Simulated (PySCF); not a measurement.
# GaCl (SMILES [Cl][Ga]) at B3LYP/STO-6G

What is the vertical ionisation energy of GaCl at B3LYP/STO-6G? 

The calculation is run with PySCF 2.14.0.

20 further runs of the same task are left out: 11 that didn't finish, 9 set aside as unsound or not needed.

### 1 The structure to begin with

GaCl: 2 atoms, total charge 0, spin state singlet. SMILES: `[Cl][Ga]`. Geometry: a GFN2-xTB relaxation, a rough one for these elements and not checked as a minimum.

Bond lengths: Cl1–Ga2 2.169 Å.

### 2 The energy at B3LYP/STO-6G

Contents of calc.py:

```python
from pyscf import gto, dft

mol = gto.M(
    atom='''
Cl     0.000000     0.000000     0.000000
Ga     0.000000     0.000000     4.098060
''',
    basis='sto-6g',
    verbose=3,
    charge=0,
    max_memory=1860,
    unit='bohr',
)

mf = dft.RKS(mol)
mf.xc = 'b3lyp'
mf.conv_tol = 1e-10
mf.grids.level = 5
mf.kernel()
if not mf.converged:
    mf = mf.newton().run(mf.mo_coeff, mf.mo_occ)

e_tot = mf.e_tot
print('E(%s) = %.9f' % ('B3LYP', e_tot))
```

On the command line:

```
OMP_NUM_THREADS=1 python calc.py
```

The log of the run:

```text
converged SCF energy = -2372.61365713557
E(B3LYP) = -2372.613657136
```

It took 5.7 s on 1 thread of Arm Neoverse V1, shared host; peak memory 0.21 GiB.

### 3 The doublet cation at the same level

Contents of job.py:

```python
from pyscf import gto, dft

molecule = gto.M(
    atom='''
Cl     0.000000     0.000000     0.000000
Ga     0.000000     0.000000     2.168600
''',
    spin=1,
    verbose=3,
    basis='sto-6g',
    max_memory=1860,
    charge=1,
)

myscf = dft.UKS(molecule, xc='b3lyp')
myscf.grids.level = 5
myscf.conv_tol = 1e-10
myscf.kernel()
if not myscf.converged:
    myscf = myscf.newton().run(myscf.mo_coeff, myscf.mo_occ)

etot = myscf.e_tot
print('Final energy', etot)
```

On the command line:

```
OMP_NUM_THREADS=1 python job.py
```

The log of the run:

```text
WARN: HOMO -0.51183090100394 >= LUMO -0.511830901003941

converged SCF energy = -2372.40332283224  <S^2> = 0.75274582  2S+1 = 2.0027439
Final energy -2372.4033228322364
```

It took 5.4 s on 1 thread of Arm Neoverse V1, shared host; peak memory 0.21 GiB.

### 4 Outcome

Level: B3LYP/STO-6G.

```
                                          quantity           value
                        singlet GaCl: total energy  -2372.61366 Eh
                       singlet GaCl: dipole moment          0.85 D
                         singlet GaCl: HOMO energy        -2.49 eV
                         singlet GaCl: LUMO energy        -0.51 eV
                       singlet GaCl: HOMO–LUMO gap         1.98 eV
                      doublet cation: total energy  -2372.40332 Eh
doublet cation: HOMO energy (highest over α and β)       -14.95 eV
 doublet cation: LUMO energy (lowest over α and β)       -11.47 eV
                              doublet cation: ⟨S²⟩           0.753
vertical ionisation energy (to the doublet cation)        5.723 eV
```

**Reading.** Removing an electron at fixed nuclei costs 5.72 eV (132 kcal/mol). −ε(HOMO) before ionisation, 2.49 eV, is 3.24 eV below this ionisation energy. In a minimal basis such a difference can be off by several eV, whatever the method.
